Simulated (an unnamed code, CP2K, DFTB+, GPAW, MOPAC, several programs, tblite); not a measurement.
# NaCaF3: cheap methods against density-functional theory, part 2 of 2

Aim: run NaCaF3 through methods of unlike cost and see what each gets.

Several programs; a static lattice, no spin polarisation. Earlier steps stand in the parts before.

### 5 PBE/DZVP (small basis, CP2K 2026.2)

A small atomic basis brings errors of its own in gap and pressure, and the grid adds noise to the pressure.

Contents of run.inp:

```
&GLOBAL
 PROJECT run
 RUN_TYPE ENERGY_FORCE
 PRINT_LEVEL LOW
&END GLOBAL
&FORCE_EVAL
 METHOD QS
 STRESS_TENSOR ANALYTICAL
 &DFT
  BASIS_SET_FILE_NAME BASIS_MOLOPT
  POTENTIAL_FILE_NAME GTH_POTENTIALS
  &QS
   EXTRAPOLATION USE_GUESS
  &END QS
  &MGRID
   CUTOFF 700
   REL_CUTOFF 50
  &END MGRID
  &XC
   &XC_FUNCTIONAL PBE
   &END XC_FUNCTIONAL
  &END XC
  &KPOINTS
   SCHEME MONKHORST-PACK 5 5 5
   SYMMETRY F
   FULL_GRID F
  &END KPOINTS
  &SCF
   ADDED_MOS 11
   EPS_SCF 1e-6
   MAX_SCF 80
   &DIAGONALIZATION
   &END DIAGONALIZATION
   &MIXING
    METHOD BROYDEN_MIXING
    ALPHA 0.3
   &END MIXING
   &SMEAR
    METHOD FERMI_DIRAC
    ELECTRONIC_TEMPERATURE [K] 232
   &END SMEAR
   &PRINT
    &ITERATION_INFO
    &END ITERATION_INFO
   &END PRINT
  &END SCF
  &PRINT
   &BAND_STRUCTURE
    FILE_NAME bands.bs
    ADDED_MOS 6
    &KPOINT_SET
     UNITS B_VECTOR
     SPECIAL_POINT 0.00000000 0.00000000 0.00000000
     NPOINTS 0
    &END KPOINT_SET
    &KPOINT_SET
     UNITS B_VECTOR
     SPECIAL_POINT 0.00000000 0.50000000 0.00000000
     NPOINTS 0
    &END KPOINT_SET
    &KPOINT_SET
     UNITS B_VECTOR
     SPECIAL_POINT 0.50000000 0.50000000 0.00000000
     NPOINTS 0
    &END KPOINT_SET
    &KPOINT_SET
     UNITS B_VECTOR
     SPECIAL_POINT 0.50000000 0.50000000 0.50000000
     NPOINTS 0
    &END KPOINT_SET
    &KPOINT_SET
     UNITS B_VECTOR
     SPECIAL_POINT 0.25000000 0.00000000 0.00000000
     NPOINTS 0
    &END KPOINT_SET
    &KPOINT_SET
     UNITS B_VECTOR
     SPECIAL_POINT 0.00000000 0.25000000 0.00000000
     NPOINTS 0
    &END KPOINT_SET
    &KPOINT_SET
     UNITS B_VECTOR
     SPECIAL_POINT 0.00000000 0.00000000 0.25000000
     NPOINTS 0
    &END KPOINT_SET
    &KPOINT_SET
     UNITS B_VECTOR
     SPECIAL_POINT 0.25000000 0.25000000 0.00000000
     NPOINTS 0
    &END KPOINT_SET
    &KPOINT_SET
     UNITS B_VECTOR
     SPECIAL_POINT 0.25000000 0.00000000 0.25000000
     NPOINTS 0
    &END KPOINT_SET
    &KPOINT_SET
     UNITS B_VECTOR
     SPECIAL_POINT 0.00000000 0.25000000 0.25000000
     NPOINTS 0
    &END KPOINT_SET
    &KPOINT_SET
     UNITS B_VECTOR
     SPECIAL_POINT 0.25000000 0.25000000 0.25000000
     NPOINTS 0
    &END KPOINT_SET
   &END BAND_STRUCTURE
  &END PRINT
 &END DFT
 &SUBSYS
  &CELL
   A 4.38056511 0.00000000 0.00000000
   B -0.00000000 4.38056511 0.00000000
   C 0.00000000 0.00000000 4.38056511
  &END CELL
  &COORD
   SCALED
   Na 0.00000000 0.00000000 -0.00000000
   Ca 0.50000000 0.50000000 0.50000000
   F 0.50000000 0.50000000 0.00000000
   F 0.50000000 0.00000000 0.50000000
   F -0.00000000 0.50000000 0.50000000
  &END COORD
  &KIND Na
   BASIS_SET DZVP-MOLOPT-SR-GTH
   POTENTIAL GTH-PBE
  &END KIND
  &KIND Ca
   BASIS_SET DZVP-MOLOPT-SR-GTH
   POTENTIAL GTH-PBE
  &END KIND
  &KIND F
   BASIS_SET DZVP-MOLOPT-SR-GTH
   POTENTIAL GTH-PBE
  &END KIND
 &END SUBSYS
 &PRINT
  &STRESS_TENSOR
  &END STRESS_TENSOR
  &FORCES
  &END FORCES
 &END PRINT
&END FORCE_EVAL
```

Started as:

```sh
$ cp2k.psmp -i run.inp
```

What it wrote, cut to the lines that bear on the results:

```text
[...]
 CP2K| version string:                                       CP2K version 2026.2
[...]
                             - Atoms:                                          5
[...]
                             - Spherical basis functions:                     62
[...]
 Number of electrons:                                                         40
[...]
  *** SCF run converged in    11 steps ***
[...]
  Overlap energy of the core charge distribution:               0.00000000000000
  Self energy of the core charge distribution:               -392.21195235607172
  Core Hamiltonian energy:                                    106.00183495946480
  Hartree energy:                                             155.15805833385585
  Exchange-correlation energy:                                -26.57681297651536
  Electronic entropic energy:                                  -0.00000000000000
  Fermi energy:                                                 0.05665048324958
  Total energy:                                              -157.62887203926641
  Total energy (extrapolated to T->0):                       -157.62887203926641
[...]
 ENERGY| Total FORCE_EVAL ( QS ) energy [hartree]           -157.628883389241224
[...]
```

Gap 5.12 eV; pressure 2.4 GPa.

Further single points at scaled volumes (the reference cell, shape and fractional coordinates held; logs not shown):

```
volume (Å³/atom)  energy (meV/atom, from the lowest)
           14.79                                89.3
           15.80                                31.9
           16.81                                 4.8
           17.82                                 0.0
           18.83                                15.3
```

A third-order Birch-Murnaghan fit gives V₀ = 17.51 Å³ an atom and B₀ = 56 GPa, with shape and fractional coordinates held.

### 6 PBE/SZV (small basis, CP2K 2026.2)

Contents of run.inp:

```
&GLOBAL
 PROJECT run
 RUN_TYPE ENERGY_FORCE
 PRINT_LEVEL LOW
&END GLOBAL
&FORCE_EVAL
 METHOD QS
 STRESS_TENSOR ANALYTICAL
 &DFT
  BASIS_SET_FILE_NAME BASIS_MOLOPT
  POTENTIAL_FILE_NAME GTH_POTENTIALS
  &QS
   EXTRAPOLATION USE_GUESS
  &END QS
  &MGRID
   CUTOFF 700
   REL_CUTOFF 50
  &END MGRID
  &XC
   &XC_FUNCTIONAL PBE
   &END XC_FUNCTIONAL
  &END XC
  &KPOINTS
   SCHEME MONKHORST-PACK 5 5 5
   SYMMETRY F
   FULL_GRID F
  &END KPOINTS
  &SCF
   ADDED_MOS 11
   EPS_SCF 1e-6
   MAX_SCF 80
   &DIAGONALIZATION
   &END DIAGONALIZATION
   &MIXING
    METHOD BROYDEN_MIXING
    ALPHA 0.3
   &END MIXING
   &SMEAR
    METHOD FERMI_DIRAC
    ELECTRONIC_TEMPERATURE [K] 232
   &END SMEAR
   &PRINT
    &ITERATION_INFO
    &END ITERATION_INFO
   &END PRINT
  &END SCF
  &PRINT
   &BAND_STRUCTURE
    FILE_NAME bands.bs
    ADDED_MOS 6
    &KPOINT_SET
     UNITS B_VECTOR
     SPECIAL_POINT 0.00000000 0.00000000 0.00000000
     NPOINTS 0
    &END KPOINT_SET
    &KPOINT_SET
     UNITS B_VECTOR
     SPECIAL_POINT 0.00000000 0.50000000 0.00000000
     NPOINTS 0
    &END KPOINT_SET
    &KPOINT_SET
     UNITS B_VECTOR
     SPECIAL_POINT 0.50000000 0.50000000 0.00000000
     NPOINTS 0
    &END KPOINT_SET
    &KPOINT_SET
     UNITS B_VECTOR
     SPECIAL_POINT 0.50000000 0.50000000 0.50000000
     NPOINTS 0
    &END KPOINT_SET
    &KPOINT_SET
     UNITS B_VECTOR
     SPECIAL_POINT 0.25000000 0.00000000 0.00000000
     NPOINTS 0
    &END KPOINT_SET
    &KPOINT_SET
     UNITS B_VECTOR
     SPECIAL_POINT 0.00000000 0.25000000 0.00000000
     NPOINTS 0
    &END KPOINT_SET
    &KPOINT_SET
     UNITS B_VECTOR
     SPECIAL_POINT 0.00000000 0.00000000 0.25000000
     NPOINTS 0
    &END KPOINT_SET
    &KPOINT_SET
     UNITS B_VECTOR
     SPECIAL_POINT 0.25000000 0.25000000 0.00000000
     NPOINTS 0
    &END KPOINT_SET
    &KPOINT_SET
     UNITS B_VECTOR
     SPECIAL_POINT 0.25000000 0.00000000 0.25000000
     NPOINTS 0
    &END KPOINT_SET
    &KPOINT_SET
     UNITS B_VECTOR
     SPECIAL_POINT 0.00000000 0.25000000 0.25000000
     NPOINTS 0
    &END KPOINT_SET
    &KPOINT_SET
     UNITS B_VECTOR
     SPECIAL_POINT 0.25000000 0.25000000 0.25000000
     NPOINTS 0
    &END KPOINT_SET
   &END BAND_STRUCTURE
  &END PRINT
 &END DFT
 &SUBSYS
  &CELL
   A 4.38056511 0.00000000 0.00000000
   B -0.00000000 4.38056511 0.00000000
   C 0.00000000 0.00000000 4.38056511
  &END CELL
  &COORD
   SCALED
   Na 0.00000000 0.00000000 -0.00000000
   Ca 0.50000000 0.50000000 0.50000000
   F 0.50000000 0.50000000 0.00000000
   F 0.50000000 0.00000000 0.50000000
   F -0.00000000 0.50000000 0.50000000
  &END COORD
  &KIND Na
   BASIS_SET SZV-MOLOPT-SR-GTH
   POTENTIAL GTH-PBE
  &END KIND
  &KIND Ca
   BASIS_SET SZV-MOLOPT-SR-GTH
   POTENTIAL GTH-PBE
  &END KIND
  &KIND F
   BASIS_SET SZV-MOLOPT-SR-GTH
   POTENTIAL GTH-PBE
  &END KIND
 &END SUBSYS
 &PRINT
  &STRESS_TENSOR
  &END STRESS_TENSOR
  &FORCES
  &END FORCES
 &END PRINT
&END FORCE_EVAL
```

Started as:

```sh
$ cp2k.psmp -i run.inp
```

What it wrote, cut to the lines that bear on the results:

```text
[...]
 CP2K| version string:                                       CP2K version 2026.2
[...]
                             - Atoms:                                          5
[...]
                             - Spherical basis functions:                     22
[...]
 Number of electrons:                                                         40
[...]
  *** SCF run converged in    12 steps ***
[...]
  Overlap energy of the core charge distribution:               0.00000000000000
  Self energy of the core charge distribution:               -392.21195235607172
  Core Hamiltonian energy:                                    109.55095415789448
  Hartree energy:                                             152.44270896789266
  Exchange-correlation energy:                                -27.11720794650500
  Electronic entropic energy:                                  -0.00000000000002
  Fermi energy:                                                 0.14448901664709
  Total energy:                                              -157.33549717678963
  Total energy (extrapolated to T->0):                       -157.33549717678963
[...]
 ENERGY| Total FORCE_EVAL ( QS ) energy [hartree]           -157.335493913708888
[...]
```

Gap 1.83 eV; pressure 8.1 GPa.

Further single points at scaled volumes (the reference cell, shape and fractional coordinates held; logs not shown):

```
volume (Å³/atom)  energy (meV/atom, from the lowest)
           14.79                               223.5
           15.80                               115.1
           16.81                                47.7
           17.82                                10.5
           18.83                                 0.0
```

The lowest point lies at the end of the range, so no fit is made.

### 7 PBE (plane waves, the unnamed code)

Contents of input.yaml:

```yaml
crystal:
  lattice:
    - [4.380565111, 0.0, 0.0]
    - [0.0, 4.380565111, 0.0]
    - [0.0, 0.0, 4.380565111]
  atoms:
    - { symbol: Na, position: [0.0, 0.0, 0.0] }
    - { symbol: Ca, position: [0.5, 0.5, 0.5] }
    - { symbol: F, position: [0.5, 0.5, 0.0] }
    - { symbol: F, position: [0.5, 0.0, 0.5] }
    - { symbol: F, position: [0.0, 0.5, 0.5] }
kpoints:
  mp_grid: { grid: [6, 6, 6] }
  band_path:
    path: [[0.0, 0.0, 0.0], [0.0, 0.5, 0.0], [0.5, 0.5, 0.0], [0.5, 0.5, 0.5]]
    npoints: 1
hamiltonian:
  xc: pbe
scf:
  occupations: { method: fixed }
  n_extra_bands: 5
output:
  forces: true
  stress: true
  eigenvalues: true
```

Started as:

```sh
$ dft run input.yaml --threads 2 --pin off --max-ram 3686MiB --backend cpu --events-out ev --progress --plain --runs-dir out
```

What it wrote:

```text
Warning: RAYON_NUM_THREADS=2 ignored (pool sized by the plan → 2); use --threads N
scf.n_extra_bands = 5 over 20 filled bands (N_el = 40.0): the run solves 25 bands
Engine: dft, x86_64-unknown-linux-gnu
Pseudopotentials: kind: paw
Pseudopotential: Na, paw, valence charge 9, recommended cutoff 420 eV (normal), Na.paw
Pseudopotential: Ca, paw, valence charge 10, recommended cutoff 420 eV (normal), Ca.paw
Pseudopotential: F, paw, valence charge 7, recommended cutoff 420 eV (normal), F.paw
Functional definition: PBE
  parameter kappa = 0.804
  parameter beta = 0.06672455060314922
  exchange = pbe_x(kappa = kappa, mu = beta*pi^2/3)
  correlation = pbe_c(beta = beta)
Crystal: 5 atoms, lattice volume = 84.060 Å³
Basis set: ecut = 420 eV, 1647 PW (Γ), exchange–correlation on 60×60×60 points (8 copies of the dense FFT grid, shifted against one another)
Bands: 25, of which v1, the nominal top of the filled ones, is band 20 counted from 1 (19 counted from 0)
Symmetry: 48 space group operations
Space group: Pm-3m (ITA 221), of the structure as read, at distance tolerance 4.4e-5 Å
k-points: 20 of 216
Non-local potential: Na, projectors of the file, l = 0: 3, l = 1: 2, l = 2: 1
Non-local potential: Ca, projectors of the file, l = 0: 3, l = 1: 2, l = 2: 2
Non-local potential: F, projectors of the file, l = 0: 2, l = 1: 2, l = 2: 1
PAW form: soft (Blöchl's): semilocal exchange-correlation on the pseudo side does not see the compensation charge
PAW one-centre angular grid: Na, 110 points (default); XC on 64 Gauss nodes
PAW one-centre angular grid: Ca, 110 points (default); XC on 64 Gauss nodes
PAW one-centre angular grid: F, 110 points (default); XC on 64 Gauss nodes
Initial density: superposition of atomic densities (neutral atoms: chi_scale 0, normalization atom), corrected by the library's trained network
Initial wavefunctions: pseudopotential atomic-orbital guess
Functional: x = pbe(κ = 0.804, μ = 0.2195149727645171), c = pbe(β = 0.06672455060314922)
SCF iter   1: F=—  HF=-5736.327058 eV  |F-HF|=—  |Δ(HF+E_count)|=         —  Δρ=6.33e-4  dr2=2.07e-4  ethr=1.77e-3  ⟨swp⟩=5.0  Hψ=2201  notcnv=0  defer=46
preconditioner: auto → Resta (q_TF=auto, 2.411 Å⁻¹)  ε∞=2.6  [insulator: Δε(μ)=5.097 eV  Ē_g=19.140 eV  n_scr=18 (ndim 8)  ℏωp=24.3 eV  f_vac=0.240  ε∞_Penn≈2.6]
SCF iter   2: F=—  HF=-5736.327314 eV  |F-HF|=—  |Δ(HF+E_count)|=   2.55e-4  Δρ=3.22e-4  dr2=6.98e-5  ethr=5.18e-7  ⟨swp⟩=2.3  Hψ=1114  notcnv=0  defer=59
SCF iter   3: F=—  HF=-5736.328820 eV  |F-HF|=—  |Δ(HF+E_count)|=   1.51e-3  Δρ=2.10e-4  dr2=2.94e-5  ethr=1.75e-7  ⟨swp⟩=2.0  Hψ=908  notcnv=0  defer=52
SCF iter   4: F=—  HF=-5736.328831 eV  |F-HF|=—  |Δ(HF+E_count)|=   1.08e-5  Δρ=3.84e-5  dr2=1.57e-6  ethr=7.35e-8  ⟨swp⟩=2.0  Hψ=698  notcnv=0  defer=53
SCF iter   5: F=—  HF=-5736.328833 eV  |F-HF|=—  |Δ(HF+E_count)|=   2.50e-6  Δρ=1.34e-5  dr2=1.24e-7  ethr=3.92e-9  ⟨swp⟩=2.3  Hψ=715  notcnv=0  defer=56
SCF iter   6: F=-5736.328834 eV  HF=-5736.328834 eV  |F-HF|=5.08e-9  |Δ(HF+E_count)|=   3.66e-7  Δρ=2.41e-6  dr2=7.41e-9  ethr=2.50e-10  ⟨swp⟩=9.8  Hψ=2778  notcnv=0
SCF 1 converged in 6 iterations: F = -5736.328834 eV  dr2 = 7.41e-9
NSCF: frozen V_eff on 4 k-points
SCF converged after 6 iterations
Free energy (F): -5736.328834 eV
Harris-Foulkes:  -5736.328834 eV  (|F-HF|=5.08e-9)
Internal energy: -5736.328834 eV  (E = F + TS)
E sigma→0 (E₀):  -5736.328834 eV
Fermi energy:    0.490185 eV
--- Per-component energies (eV) ---
  E_band       = -502.551794
  E_kinetic    = 1022.750174
  E_local      = -3989.593793  (includes V_loc(G=0)·N_el)
  E_nonlocal   = 398.627232
  E_hartree    = 1450.259619
  E_xc         = -418.625122
  E_vxc        = -531.938407  (∫ρ·V_xc dr)
  E_paw        = -1723.320266  (= ΣΔE_a)
  E_vpaw       = -302.921883  (= ΣTr[D̂ρ^β])
  E_aug_tail   = 0.006124  (compensation charges beyond the density's cutoff)
  E_ewald      = -2476.432801
  E_smearing   = -0.000000  (= −TS)
  E_closure    = 0.000000  (closes the sum)
  Σ components = -5736.328834   (vs F -5736.328834, Δ=0.00e0)
--- Forces (eV/Å), atoms counted from 1 ---
  atom   1  Na    -0.00000000    -0.00000000     0.00000000
  atom   2  Ca     0.00000000    -0.00000000    -0.00000000
  atom   3  F      0.00000000     0.00000000    -0.00000000
  atom   4  F      0.00000000    -0.00000000    -0.00000000
  atom   5  F      0.00000000    -0.00000000    -0.00000000
  max |Σ_I F_I| component: 6.22e-29 eV/Å
--- Stress (GPa, compression-positive) ---
        1.795208       0.000000       0.000000
        0.000000       1.795208       0.000000
        0.000000       0.000000       1.795208
  P = ⅓ Tr σ = 1.7952 GPa (17.952 kbar)
--- Band table (eV; the first three rows and the last of 20) ---
  k-point 0: bands = ["-48.8586", "-34.5709", "-20.7591", "-20.7591", "-20.7591", "-18.7848", "-18.6706", "-18.6706", "-15.7731", "-15.7731", "-15.7731", "-0.4534", "-0.4534", "-0.4534", "0.0782", "0.0782", "0.0782", "0.3381", "0.3381", "0.3381", "5.5930", "9.9673", "9.9673", "9.9673", "11.3753"]
  k-point 1: bands = ["-48.8586", "-34.5691", "-20.7606", "-20.7590", "-20.7590", "-18.8715", "-18.7287", "-18.6699", "-15.7716", "-15.7716", "-15.5450", "-0.5445", "-0.4307", "-0.4307", "0.0341", "0.0341", "0.0499", "0.0556", "0.3187", "0.3187", "5.9312", "10.0010", "10.0768", "10.0768", "10.9771"]
[... 2 lines left out ...]
```

It took 1.2 s on 2 threads of AMD EPYC 7R43 (Zen 3), shared host; peak memory 0.39 GiB.

Gap 5.10 eV; pressure 1.8 GPa.

An earlier relaxation at this level, not shown, gives 17.39 Å³ an atom.

Further single points at scaled volumes (its own cell, shape and fractional coordinates held; logs not shown):

```
volume (Å³/atom)  energy (meV/atom, from the lowest)
           16.35                                10.7
           16.87                                 2.6
           17.39                                 0.0
           17.91                                 2.1
           18.43                                 8.3
```

A third-order Birch-Murnaghan fit gives V₀ = 17.40 Å³ an atom and B₀ = 48 GPa, with shape and fractional coordinates held.

### 8 r2SCAN (plane waves, the unnamed code)

input.yaml, as its differences from that of step 7:

```diff
@@ -17,3 +17,3 @@
 hamiltonian:
-  xc: pbe
+  xc: r2scan
 scf:
```

Started as:

```sh
$ dft run input.yaml --threads 2 --pin off --max-ram 3686MiB --backend cpu --events-out ev --progress --plain --runs-dir out
```

What it wrote, cut to the lines that bear on the results:

```text
Warning: RAYON_NUM_THREADS=2 ignored (pool sized by the plan → 2); use --threads N
scf.n_extra_bands = 5 over 20 filled bands (N_el = 40.0): the run solves 25 bands
[...]
[... 1 set-up line as earlier in the session ...]
Pseudopotential: Na, paw, valence charge 9, recommended cutoff 500 eV (meta_gga), Na.paw
Pseudopotential: Ca, paw, valence charge 10, recommended cutoff 500 eV (meta_gga), Ca.paw
Pseudopotential: F, paw, valence charge 7, recommended cutoff 500 eV (meta_gga), F.paw
[...]
  atom   2  Ca     0.00000000     0.00000000     0.00000000
  atom   3  F      0.00000000    -0.00000000     0.00000000
  atom   4  F      0.00000000    -0.00000000    -0.00000000
  atom   5  F      0.00000000    -0.00000000    -0.00000000
[...]
--- Stress (GPa, compression-positive) ---
        0.049162      -0.000000       0.000000
        0.000000       0.049162       0.000000
        0.000000       0.000000       0.049162
  P = ⅓ Tr σ = 0.0492 GPa (0.492 kbar)
--- Band table (eV; the first three rows and the last of 20) ---
[... band rows left out ...]
[...]
```

It took 2.8 s on 2 threads of AMD EPYC 7R43 (Zen 3), shared host; peak memory 0.55 GiB.

Gap 5.93 eV; pressure 0.0 GPa.

An earlier relaxation at this level, not shown, gives 16.81 Å³ an atom.

Further single points at scaled volumes (its own cell, shape and fractional coordinates held; logs not shown):

```
volume (Å³/atom)  energy (meV/atom, from the lowest)
           15.80                                11.9
           16.31                                 2.9
           16.81                                 0.0
           17.32                                 2.3
           17.82                                 8.9
```

A third-order Birch-Murnaghan fit gives V₀ = 16.83 Å³ an atom and B₀ = 54 GPa, with shape and fractional coordinates held.

### 9 All methods side by side

Run the same way but not shown above: PM6, PM7, coarse PBE, GLLB-SC.

Gap and time are those of the single point on the reference cell; the volume comes from each method's relaxation, or else from its energy curve; the modulus is at fixed shape. Times are rough (shared host). GLLB-SC's gap includes its derivative discontinuity.

```
           method                 kind  gap (eV)  volume (Å³/atom)  B₀ (GPa)  atoms computed  CPU time
              PM6       semi-empirical     10.96                 –         –              40         –
              PM7       semi-empirical      8.51                 –         –              40         –
 GFN1-xTB (DFTB+)        tight binding      3.83                 –         –               5         –
GFN1-xTB (tblite)        tight binding      1.66                 –         –              40         –
GFN2-xTB (tblite)        tight binding      3.10                 –         –              40         –
         PBE/DZVP          small basis      5.12             17.51        56               5         –
          PBE/SZV          small basis      1.83                 –         –               5         –
       coarse PBE  low cutoff and mesh      5.00                 –         –               5    0.71 s
          GLLB-SC      model potential     11.66                 –         –               5         –
              PBE          plane waves      5.10             17.39        48               5     2.1 s
           r2SCAN          plane waves      5.93             16.81        54               5     5.2 s
```

### 10 Results

What follows sums up all 2 parts.

| quantity | value |
| --- | --- |
| r2SCAN | gap 5.93 eV, 16.81 Å³/atom, B₀ 54 GPa |
| gap: nearest and farthest of the other methods | PBE/DZVP (-0.81 eV), GLLB-SC (+5.73 eV) |

What this shows: For the gap, of the 9 methods compared (full PBE left aside), PBE/DZVP comes nearest to r2SCAN and GLLB-SC is farthest. A minimal basis or a coarse cutoff and mesh shifts results by its own error, so closeness to r2SCAN can be chance. Cluster runs see only the k-points that fold onto the zone centre, so their gaps can miss the band edges. GLLB-SC is compared with its derivative discontinuity added. No volume is given for PM6, PM7, GFN1-xTB (DFTB+), GFN1-xTB (tblite), GFN2-xTB (tblite), PBE/SZV, coarse PBE, which can hide a larger miss. GFN1-xTB appears twice: with a k mesh in DFTB+ and on a cluster in tblite, with other periodic electrostatics; the gaps differ by 2.18 eV, a measure of how far either can be trusted. r2SCAN is a yardstick, not the truth: it usually gives gaps below the measured ones.
